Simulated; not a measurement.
# ZrRuN2: a trial structure relaxed, part 3 of 3

Aim: relax a trial structure of ZrRuN2 and see where it ends.

DFT PBE, scalar-relativistic, plane waves, PAW.

### 4 Relaxation on the finer mesh

The end of the coarse run is made exact in the group found at a tolerance of 0.06 Å and reduced to its primitive cell.

File input.yaml:

```yaml
crystal:
  lattice:
    - [2.785335707, 0.0, 0.0]
    - [0.0, 2.785335707, 0.0]
    - [0.0, 0.0, 5.4391214643]
  atoms:
    - { symbol: Zr, position: [0.0, 0.0, 0.5] }
    - { symbol: Ru, position: [0.0, 0.0, 0.0], spin: 0.27 }
    - { symbol: "N", position: [0.5, 0.5, 0.7564868052] }
    - { symbol: "N", position: [0.5, 0.5, 0.2435131948] }
basis:
  ecutwfc: 420
kpoints:
  mp_grid: { grid: [16, 16, 8] }
hamiltonian:
  xc: pbe
scf:
  occupations: { method: gaussian, width: 0.1 }
output:
  forces: true
  stress: true
  eigenvalues: true
  populations: true
magnetization:
  spin_polarized: true
relax:
  adjacent_minimum: "off"
  f_tol: 0.01
  max_steps: 80
  cell: { stress_tol: 0.05 }
```

Started as:

```sh
> dft run input.yaml --threads 1 --pin off --max-ram 2560MiB --backend cpu --events-out ev --progress --plain --runs-dir out
```

Standard output:

```text
Warning: RAYON_NUM_THREADS=1 ignored (pool sized by the plan → 1); use --threads N
Engine: dft, x86_64-unknown-linux-gnu
Pseudopotentials: kind: paw
Pseudopotential: Zr, paw, valence charge 12, recommended cutoff 420 eV (normal), Zr.paw
Pseudopotential: Ru, paw, valence charge 16, recommended cutoff 420 eV (normal), Ru.paw
Pseudopotential: N, paw, valence charge 5, recommended cutoff 420 eV (normal), N.paw
Functional definition: PBE
  parameter kappa = 0.804
  parameter beta = 0.06672455060314922
  exchange = pbe_x(kappa = kappa, mu = beta*pi^2/3)
  correlation = pbe_c(beta = beta)
Crystal: 4 atoms, lattice volume = 42.197 Å³
Basis set: ecut = 420 eV, 823 PW (Γ), exchange–correlation on 40×40×80 points (8 copies of the dense FFT grid, shifted against one another)
Bands: 24, of which v1, the nominal top of the filled ones, is band 19 counted from 1 (18 counted from 0)
Symmetry: 16 space group operations
Space group: P4/mmm (ITA 123), of the structure as read, at distance tolerance 3.5e-5 Å
Magnetic group: BNS 123.339 (UNI 999), of the structure as read, at distance tolerance 3.5e-5 Å
k-points: 225 of 2048
Non-local potential: Zr, projectors of the file, l = 0: 3, l = 1: 2, l = 2: 2, l = 3: 2
Non-local potential: Ru, projectors of the file, l = 0: 3, l = 1: 2, l = 2: 2, l = 3: 1
Non-local potential: N, projectors of the file, l = 0: 2, l = 1: 2, l = 2: 1
PAW form: soft (Blöchl's): semilocal exchange-correlation on the pseudo side does not see the compensation charge
PAW one-centre angular grid: Zr, 590 points (default); XC on 64 Gauss nodes
PAW one-centre angular grid: Ru, 590 points (default); XC on 64 Gauss nodes
PAW one-centre angular grid: N, 110 points (default); XC on 64 Gauss nodes
Initial density: superposition of atomic densities (chi_scale 0.1, normalization cell, long waves kept (reshape's long-wave potential 0.17 eV rms))
Starting moments: Σ|m| = 0.27 μB on 1 of 4 sites
Initial wavefunctions: pseudopotential atomic-orbital guess
Functional: x = pbe(κ = 0.804, μ = 0.2195149727645171), c = pbe(β = 0.06672455060314922)
SCF iter   1: F=—  HF=-10834.747752 eV  |F-HF|=—  |Δ(HF+E_count)|=         —  Δρ=1.21e-1 (↑1.21e-1 ↓1.16e-1)  dr2=8.47e1  dr2_m=2.93e-3  M=0.239 μB ∫|m|=0.243 μB  β_m=0.30  ethr=3.10e-3  ⟨swp⟩=5.2  Hψ=45349  notcnv=0
Mixer restart at iter 1: flushing history
preconditioner: auto → Kerker (q_TF=auto, 2.681 Å⁻¹)  [metal: Δε(μ)=0.001 eV  Ē_g=7.875 eV  σ=0.100 eV  W_gap=0.00  n_scr=16 (ndim 8)  ℏωp=26.8 eV  f_vac=0.000  D(μ)=3.43/eV (n_scr^D=38)]
spin=Collinear: Kerker preconditioning applied to the charge; magnetization (m = ρ↑ − ρ↓) channel mixes plain (no charge-response kernel on spin).
SCF iter   2: F=—  HF=-10832.908662 eV  |F-HF|=—  |Δ(HF+E_count)|=    1.84e0  Δρ=6.79e-2 (↑6.79e-2 ↓6.72e-2)  dr2=3.40e1  dr2_m=1.19e-3  M=0.269 μB ∫|m|=0.278 μB  β_m=0.50  ethr=3.10e-3  ⟨swp⟩=3.0  Hψ=25989  notcnv=0  defer=214
SCF iter   3: F=—  HF=-10828.705709 eV  |F-HF|=—  |Δ(HF+E_count)|=    4.20e0  Δρ=2.61e-2 (↑2.61e-2 ↓2.46e-2)  dr2=1.11e0  dr2_m=5.00e-3  M=0.308 μB ∫|m|=0.312 μB  β_m=0.75  ethr=3.10e-3  ⟨swp⟩=3.4  Hψ=28754  notcnv=0  defer=169
SCF iter   4: F=—  HF=-10829.307770 eV  |F-HF|=—  |Δ(HF+E_count)|=   6.02e-1  Δρ=1.97e-2 (↑1.97e-2 ↓1.96e-2)  dr2=7.87e-1  dr2_m=1.86e-4  M=0.302 μB ∫|m|=0.308 μB  β_m=0.62  ethr=2.92e-3  ⟨swp⟩=2.2  Hψ=24017  notcnv=0  defer=127
SCF iter   5: F=—  HF=-10829.323428 eV  |F-HF|=—  |Δ(HF+E_count)|=   1.57e-2  Δρ=7.37e-3 (↑7.07e-3 ↓7.37e-3)  dr2=6.54e-2  dr2_m=1.73e-4  M=0.315 μB ∫|m|=0.320 μB  β_m=0.81  ethr=2.07e-3  ⟨swp⟩=2.1  Hψ=16438  notcnv=0  defer=117
SCF iter   6: F=—  HF=-10829.315855 eV  |F-HF|=—  |Δ(HF+E_count)|=         —  Δρ=2.56e-3 (↑2.56e-3 ↓1.82e-3)  dr2=1.05e-2  dr2_m=1.34e-4  M=0.337 μB ∫|m|=0.343 μB  β_m=0.81  ethr=1.72e-4  ⟨swp⟩=2.4  Hψ=20282  notcnv=0  defer=116
Mixer restart at iter 6: flushing history
SCF iter   7: F=—  HF=-10829.317218 eV  |F-HF|=—  |Δ(HF+E_count)|=   1.36e-3  Δρ=1.08e-3 (↑1.08e-3 ↓1.03e-3)  dr2=6.19e-4  dr2_m=1.47e-4  M=0.355 μB ∫|m|=0.361 μB  β_m=0.90  ethr=2.77e-5  ⟨swp⟩=2.3  Hψ=15507  notcnv=0  defer=118
SCF iter   8: F=—  HF=-10829.317120 eV  |F-HF|=—  |Δ(HF+E_count)|=   9.74e-5  Δρ=6.30e-4 (↑6.30e-4 ↓6.23e-4)  dr2=8.72e-5  dr2_m=1.34e-4  M=0.373 μB ∫|m|=0.379 μB  β_m=0.95  ethr=1.63e-6  ⟨swp⟩=2.3  Hψ=15083  notcnv=0  defer=118
SCF iter   9: F=—  HF=-10829.317161 eV  |F-HF|=—  |Δ(HF+E_count)|=   4.10e-5  Δρ=5.13e-4 (↑4.18e-4 ↓5.13e-4)  dr2=4.72e-5  dr2_m=7.99e-5  M=0.391 μB ∫|m|=0.398 μB  β_m=0.97  ethr=2.29e-7  ⟨swp⟩=2.2  Hψ=16862  notcnv=0  defer=119
SCF iter  10: F=—  HF=-10829.317175 eV  |F-HF|=—  |Δ(HF+E_count)|=   1.36e-5  Δρ=3.15e-4 (↑3.15e-4 ↓2.24e-4)  dr2=1.06e-4  dr2_m=6.33e-6  M=0.416 μB ∫|m|=0.424 μB  β_m=0.87  ethr=1.24e-7  ⟨swp⟩=2.0  Hψ=19477  notcnv=0  defer=119
SCF iter  11: F=—  HF=-10829.317176 eV  |F-HF|=—  |Δ(HF+E_count)|=   1.32e-6  Δρ=1.08e-4 (↑1.08e-4 ↓6.15e-5)  dr2=3.06e-5  dr2_m=6.67e-7  M=0.426 μB ∫|m|=0.434 μB  β_m=0.94  ethr=1.24e-7  ⟨swp⟩=2.0  Hψ=15786  notcnv=0  defer=119
SCF iter  12: F=—  HF=-10829.317178 eV  |F-HF|=—  |Δ(HF+E_count)|=   1.59e-6  Δρ=9.07e-5 (↑4.24e-5 ↓9.07e-5)  dr2=2.85e-6  dr2_m=1.36e-6  M=0.427 μB ∫|m|=0.435 μB  β_m=0.97  ethr=8.06e-8  ⟨swp⟩=2.0  Hψ=14110  notcnv=0  defer=119
SCF iter  13: F=—  HF=-10829.317179 eV  |F-HF|=—  |Δ(HF+E_count)|=   1.48e-6  Δρ=1.17e-5 (↑1.17e-5 ↓7.04e-6)  dr2=1.59e-7  dr2_m=2.35e-8  M=0.432 μB ∫|m|=0.440 μB  β_m=0.98  ethr=7.49e-9  ⟨swp⟩=2.0  Hψ=19491  notcnv=0  defer=119
SCF iter  14: F=—  HF=-10829.317179 eV  |F-HF|=—  |Δ(HF+E_count)|=   2.48e-9  Δρ=2.56e-6 (↑9.25e-7 ↓2.56e-6)  dr2=5.47e-9  dr2_m=5.30e-10  M=0.433 μB ∫|m|=0.441 μB  β_m=0.99  ethr=4.17e-10  ⟨swp⟩=2.0  Hψ=19361  notcnv=0  defer=119
iter 15 did not close the SCF: its close was put off until two iterations running show no level that it waits for move by more than its bar (scf_convergence_deferred on its scf_iter line)
SCF iter  15: F=-10829.317179 eV  HF=-10829.317179 eV  |F-HF|=1.87e-9  |Δ(HF+E_count)|=  4.00e-11  Δρ=6.87e-7 (↑6.87e-7 ↓6.68e-7)  dr2=2.04e-9  dr2_m=1.68e-11  M=0.433 μB ∫|m|=0.441 μB  β_m=1.00  ethr=1.44e-11  ⟨swp⟩=2.6  Hψ=32726  notcnv=0
iter 16 did not close the SCF: its close was put off until two iterations running show no level that it waits for move by more than its bar (scf_convergence_deferred on its scf_iter line)
SCF iter  16: F=-10829.317179 eV  HF=-10829.317179 eV  |F-HF|=3.95e-10  |Δ(HF+E_count)|=  1.20e-10  Δρ=3.46e-7 (↑2.80e-7 ↓3.46e-7)  dr2=4.23e-10  dr2_m=3.45e-12  M=0.433 μB ∫|m|=0.441 μB  β_m=1.00  ethr=5.36e-12  ⟨swp⟩=1.0  Hψ=23400  notcnv=0
iter 17 did not close the SCF: its close was put off until two iterations running show no level that it waits for move by more than its bar (scf_convergence_deferred on its scf_iter line)
SCF iter  17: F=-10829.317179 eV  HF=-10829.317179 eV  |F-HF|=3.64e-12  |Δ(HF+E_count)|=  3.27e-11  Δρ=4.59e-8 (↑2.90e-8 ↓4.59e-8)  dr2=3.07e-12  dr2_m=1.55e-13  M=0.433 μB ∫|m|=0.441 μB  β_m=0.97  ethr=1.11e-12  ⟨swp⟩=1.0  Hψ=23416  notcnv=0
SCF iter  18: F=-10829.317179 eV  HF=-10829.317179 eV  |F-HF|=1.82e-12  |Δ(HF+E_count)|=  3.64e-12  Δρ=2.49e-8 (↑2.15e-8 ↓2.49e-8)  dr2=1.40e-12  dr2_m=3.11e-15  M=0.433 μB ∫|m|=0.441 μB  ethr=1.00e-12  ⟨swp⟩=1.0  Hψ=23400  notcnv=0
the search or the solves at the SCF's close seem to have found levels that the self-consistency loop had missed (the run counts 6). By its estimate they hold under 1e-12 electrons; where the run keeps them, the occupations were computed again with them
SCF 1 converged in 18 iterations: F = -10829.317179 eV  dr2 = 1.40e-12
relax step   1: F+E_penalty+E_count = -10829.31717938 eV  Δ(F+E_penalty+E_count) = +0.000e0 eV  max|allowed force component| = 8.940e-2 eV/Å  Δτ_max = 0.0000 Å  P = +0.076 GPa  Ω = 42.197 Å³  (18 SCF iters, dr2 threshold 1.00e-7 eV, accepted)
[... from here on, the SCF cycles and remarks between the steps are left out ...]
relax step   2: F+E_penalty+E_count = -10829.31810040 eV  Δ(F+E_penalty+E_count) = -9.210e-4 eV  max|allowed force component| = 5.522e-2 eV/Å  Δτ_max = 0.0071 Å  P = -0.309 GPa  Ω = 42.227 Å³  energy of the carried Pulay correction = -8.110e-5 eV  (10 SCF iters, dr2 threshold 4.00e-7 eV, accepted)
relax step   3: F+E_penalty+E_count = -10829.31741912 eV  Δ(F+E_penalty+E_count) = +6.813e-4 eV  max|allowed force component| = 1.398e-1 eV/Å  Δτ_max = 0.0219 Å  P = +0.772 GPa  Ω = 42.000 Å³  energy of the carried Pulay correction = +5.378e-4 eV  (12 SCF iters, dr2 threshold 4.00e-7 eV, rejected (line search))
relax step   4: F+E_penalty+E_count = -10829.31895574 eV  Δ(F+E_penalty+E_count) = -8.553e-4 eV  max|allowed force component| = 3.604e-2 eV/Å  Δτ_max = 0.0062 Å  P = -0.090 GPa  Ω = 42.165 Å³  energy of the carried Pulay correction = +8.723e-5 eV  (16 SCF iters, accepted)
relax step   5: F+E_penalty+E_count = -10829.31763206 eV  Δ(F+E_penalty+E_count) = +1.324e-3 eV  max|allowed force component| = 1.162e-1 eV/Å  Δτ_max = 0.0127 Å  P = -0.017 GPa  Ω = 42.138 Å³  energy of the carried Pulay correction = +1.622e-4 eV  (10 SCF iters, dr2 threshold 3.71e-7 eV, rejected (line search))
relax step   6: F+E_penalty+E_count = -10829.31914182 eV  Δ(F+E_penalty+E_count) = -1.861e-4 eV  max|allowed force component| = 2.126e-2 eV/Å  Δτ_max = 0.0051 Å  P = +0.050 GPa  Ω = 42.134 Å³  energy of the carried Pulay correction = +1.726e-4 eV  (11 SCF iters, accepted)
relax step   7: F+E_penalty+E_count = -10829.31915833 eV  Δ(F+E_penalty+E_count) = -1.651e-5 eV  max|allowed force component| = 2.371e-4 eV/Å  Δτ_max = 0.0019 Å  P = -0.004 GPa  Ω = 42.146 Å³  energy of the carried Pulay correction = +1.407e-4 eV  (8 SCF iters, dr2 threshold 1.06e-7 eV, accepted)
relax step   8: F+E_penalty+E_count = -10829.31902246 eV  Δ(F+E_penalty+E_count) = +1.359e-4 eV  max|allowed force component| = 1.806e-4 eV/Å  Δτ_max = 0.0000 Å  P = -0.008 GPa  Ω = 42.146 Å³  stress off target by 8.00e-3 GPa  SCF on the basis re-selected at this cell (its energy is not comparable with the rows above)  (5 SCF iters)
basis re-selected at this cell: Δ(F+E_penalty+E_count) = +1.359e-4 eV, ΔP = -0.004 GPa vs the last step (what re-selecting the basis moved, of the pressure what is left beyond the Pulay correction that the steps carried, after the strain that the cell walked since its last selection, with what the two solves' SCF thresholds leave and, on support functions, any second-order correction that the steps lacked; it is no measure of the basis error at this ecutwfc). This SCF's stress stands 8.00e-3 GPa from its target on what of the cell is left free (relax.cell.stress_tol is 5.00e-2 GPa) and its largest allowed force component is 1.81e-4 eV/Å (relax.f_tol is 1.00e-2 eV/Å): within both
SCF converged after 5 iterations
Magnetization: 0.0000 μB (19.0000 up, 19.0000 down)
Absolute magnetization: 0.0000 μB (∫|ρ↑−ρ↓|, with the PAW one-centre terms)
Spin contamination: 0.0000 ħ² per cell (⟨S²⟩ above its minimum at these occupations)
Per-site moments (μB) at R_I (Å): [(6.054992643489057e-7, 0.9991437032190922), (5.2321371782831185e-6, 0.9748850944104892), (3.6983150236976235e-7, 0.9748850944104892), (3.6983150239036e-7, 0.9748850944104896)]
Free energy (F): -10829.319022 eV
Harris-Foulkes:  -10829.319022 eV  (|F-HF|=7.28e-12)
Internal energy: -10829.298459 eV  (E = F + TS)
E sigma→0 (E₀):  -10829.308741 eV
Entropy (-TS):   -0.020564 eV (-5.141 meV/atom)
Fermi energy:    19.318669 eV
--- Per-component energies (eV) ---
  E_band       = -61.203895
  E_kinetic    = 1108.960231
  E_local      = -2140.051381  (includes V_loc(G=0)·N_el)
  E_nonlocal   = 516.849730
  E_hartree    = 688.177617
  E_xc         = -472.965399
  E_vxc        = -583.909412  (∫ρ·V_xc dr)
  E_paw        = -6668.646519  (= ΣΔE_a)
  E_vpaw       = -339.408399  (= ΣTr[D̂ρ^β])
  E_aug_tail   = 0.000065  (compensation charges beyond the density's cutoff)
  E_ewald      = -3861.622803
  E_smearing   = -0.020564  (= −TS)
  E_closure    = 0.000000  (closes the sum)
  Σ components = -10829.319022   (vs F -10829.319022, Δ=0.00e0)
--- Forces (eV/Å), atoms counted from 1 ---
  atom   1  Zr    -0.00000000    -0.00000000     0.00000000
  atom   2  Ru    -0.00000000    -0.00000000     0.00000000
  atom   3  N      0.00000000     0.00000000     0.00018063
  atom   4  N      0.00000000     0.00000000    -0.00018063
  max |Σ_I F_I| component: 1.97e-30 eV/Å
--- Stress (GPa, compression-positive) ---
       -0.007645       0.000000       0.000000
        0.000000      -0.007645       0.000000
        0.000000       0.000000      -0.007998
  P = ⅓ Tr σ = -0.0078 GPa (-0.078 kbar)
--- Band table (eV; the first three rows and the last of 450) ---
  k-point 0 ↑: bands = ["-54.1826", "-29.7820", "-24.1649", "-24.0165", "-24.0165", "-8.0798", "-6.9838", "-6.9838", "2.7298", "5.0290", "11.3909", "14.5413", "14.9902", "15.2517", "15.2517", "17.0091", "17.5524", "17.5524", "17.9042", "18.9074", "20.5664", "20.5664", "22.6935", "23.7179"]
  k-point 1 ↑: bands = ["-54.1826", "-29.7828", "-24.1627", "-24.0165", "-24.0165", "-8.0897", "-6.9840", "-6.9840", "2.8018", "4.9101", "11.5760", "14.5514", "15.0076", "15.3083", "15.3083", "16.9879", "17.4491", "17.4491", "17.7588", "18.9079", "20.6189", "20.6189", "22.4261", "23.9269"]
  k-point 2 ↑: bands = ["-54.1826", "-29.7847", "-24.1573", "-24.0165", "-24.0165", "-8.1135", "-6.9843", "-6.9843", "3.0099", "4.5966", "12.0803", "14.5763", "14.9279", "15.4673", "15.4673", "16.9363", "17.1857", "17.1857", "17.5478", "18.9090", "20.7391", "20.7391", "21.7289", "24.4539"]
  k-point 224 ↓: bands = ["-54.1080", "-29.3243", "-24.3624", "-24.3624", "-24.0597", "-8.4532", "-8.4532", "-7.5329", "4.9486", "5.1590", "12.6718", "12.6718", "12.8325", "12.8325", "13.8610", "14.7262", "17.5914", "20.2938", "20.6610", "20.6610", "20.9265", "21.5235", "23.1991", "23.1991"]
--- Relaxed structure (7 steps of the walk, 5 accepted, 1 SCFs on fresh bases) ---
  F+E_penalty+E_count = -10829.31902246 eV   max|allowed force component| = 1.806e-4 eV/Å   (the final SCF, on the basis selected at the relaxed cell)
  cell:  # Å, volume = 42.1455 Å³
    - [2.7851076257682674, -1.2037790452332172e-36, 0.0]
    - [-1.2037790452332172e-36, 2.7851076257682674, 0.0]
    - [0.0, 0.0, 5.433349315329896]
  atoms:
    - { symbol: Zr, position: [2.304282079664478e-36, 3.40788970573089e-37, 0.5] }
    - { symbol: Ru, position: [-9.369059005229195e-37, 4.114789427972282e-38, -3.9866812300542667e-20] }
    - { symbol: N, position: [0.5, 0.5, 0.7595331453588685] }
    - { symbol: N, position: [0.5, 0.5, 0.2404668546411318] }
--- Löwdin populations: 4 sites ---
  site symbol       q [e]    m [muB]
     0     Zr     11.2998     0.0000
     1     Ru     15.2792     0.0000
     2      N      5.6460     0.0000
     3      N      5.6460     0.0000
  spilling = 0.003394 (of n_electrons = 38.000000)
```

Run time: 2.8 min. Hardware: 1 thread of Intel Xeon 6975P-C (Granite Rapids), shared host; peak memory 0.66 GiB.

The steps of the relaxation:

```
step  energy from step 1 (eV/cell)  largest force component (eV/Å)  pressure (GPa)  volume (Å³)
   1                        0.0000                          0.0894            0.08        42.20
   2                       -0.0009                          0.0552           -0.31        42.23
   3                       -0.0002                          0.1398            0.77        42.00
   4                       -0.0018                          0.0360           -0.09        42.17
   5                       -0.0005                          0.1162           -0.02        42.14
   6                       -0.0020                          0.0213            0.05        42.13
   7                       -0.0020                          0.0002            0.00        42.15
   8                       -0.0018                          0.0002           -0.01        42.15
```

Step 1 is the start. Step 8 repeats the geometry before it on a plane-wave basis chosen anew for that cell, so its energy need not be comparable with the rows above. Steps 3, 5 were tried and not accepted.

|  | before | after | change |
| --- | --- | --- | --- |
| a (Å) | 2.785 | 2.785 | 0.0 % |
| b (Å) | 2.785 | 2.785 | 0.0 % |
| c (Å) | 5.439 | 5.433 | -0.1 % |
| volume (Å³/atom) | 10.55 | 10.54 | -0.1 % |
| shortest distance (Å) | 2.373 | 2.363 | -0.4 % |
| space group (0.01 Å) | P4/mmm | P4/mmm | same |

The run keeps the 16 symmetry operations of the start, so it could not have lowered the symmetry.

By site:

| atom | Löwdin electrons |
| --- | --- |
| Zr1 | 11.30 |
| Ru2 | 15.28 |
| N3 | 5.65 |
| N4 | 5.65 |

### 5 What came out

The summary covers parts 1 to 3. Changes of volume or cell count from the first structure of part 1.

| quantity | value |
| --- | --- |
| symmetry at the end (tolerance 0.05 Å) | space group P4/mmm (No. 123) |
| conventional cell | a = 2.785 Å, b = 2.785 Å, c = 5.433 Å, α = 90.00°, β = 90.00°, γ = 90.00° |
| volume | 10.54 Å³/atom |
| energy over the elements (uncorrected; H, N, O, F and Cl as molecules) | +0.31 eV/atom |
| gap on the mesh | none (metal) |

What this shows: The space group P4/mmm (No. 123) is kept, and the volume per atom shrinks by 32.4 % from the first guess. With a positive formation energy it can't be a ground state. No finished test with a distortion of lower symmetry is shown, so the end may be a saddle point. Other magnetic orders were not searched.
